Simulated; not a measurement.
# The first electron to leave Rf

An exercise on one series of results from a longer session: the logs are not shown, and one member is left open.

The numbers are computed with a radial shooting solver on a logarithmic mesh, Libxc functionals (Dirac Kohn-Sham, PBE, spin-unpolarised, spherical densities, finite nucleus), except any that are marked as measured or tabulated.

3 further runs of the same task are left out: 3 set aside as unsound or not needed.

## The atom as given

| Item | Value |
| --- | --- |
| element | rutherfordium (Z = 104) |
| charge | 0 |
| electrons | 104 |
| configuration | [Rn] 5f14 6d(3/2: 2, 5/2: 0) 7s2 |
| nuclear rms radius | 5.9532 fm |

A shell typed twice in an input gives the lower j, then the higher j.

The first run:

The run's settings:

```text
Z 104
configuration [Rn] 5f14 6d2 6d0 7s2
relativity Dirac
functional pbe,pbe
spin unpolarised
j_filling energy
nucleus finite rms 5.9532 fm
c 137.035999084
```

Steps of the session up to this table: The parent, Rf.

One table of the session follows, with a row left open; its other results are not shown here.

It belongs to the step «The parent, Rf». Sizes of the orbitals, from the radial functions (bohr):

```
level     <r>  outermost maximum (interpolated)  90 % within  nodes
6s1/2   1.145                              1.05         1.63      5
6p1/2       ?                                 ?            ?      ?
6p3/2   1.544                              1.35         2.25      4
5f5/2  0.9303                             0.735         1.46      1
5f7/2  0.9612                             0.751         1.52      1
7s1/2   3.317                              2.79         4.91      6
6d3/2   2.717                              1.88         4.45      3
6d5/2   3.085                              2.05         5.14      3
```

Q: Estimate the row for 6p1/2 from the others.

As computed: <r>: 1.262; outermost maximum (interpolated): 1.13; 90 % within: 1.82; nodes: 4. In the column «<r>» it lies between 6s1/2 (1.145) and 6p3/2 (1.544).

Caveats from the session: Spin polarisation and multiplet splitting are left out, so open shells lie too high by an amount that depends on their filling.

Timing: 6 timed runs behind this took 0.3 to 6.2 s of wall time each (median 0.3 s), on one thread (processor not recorded).
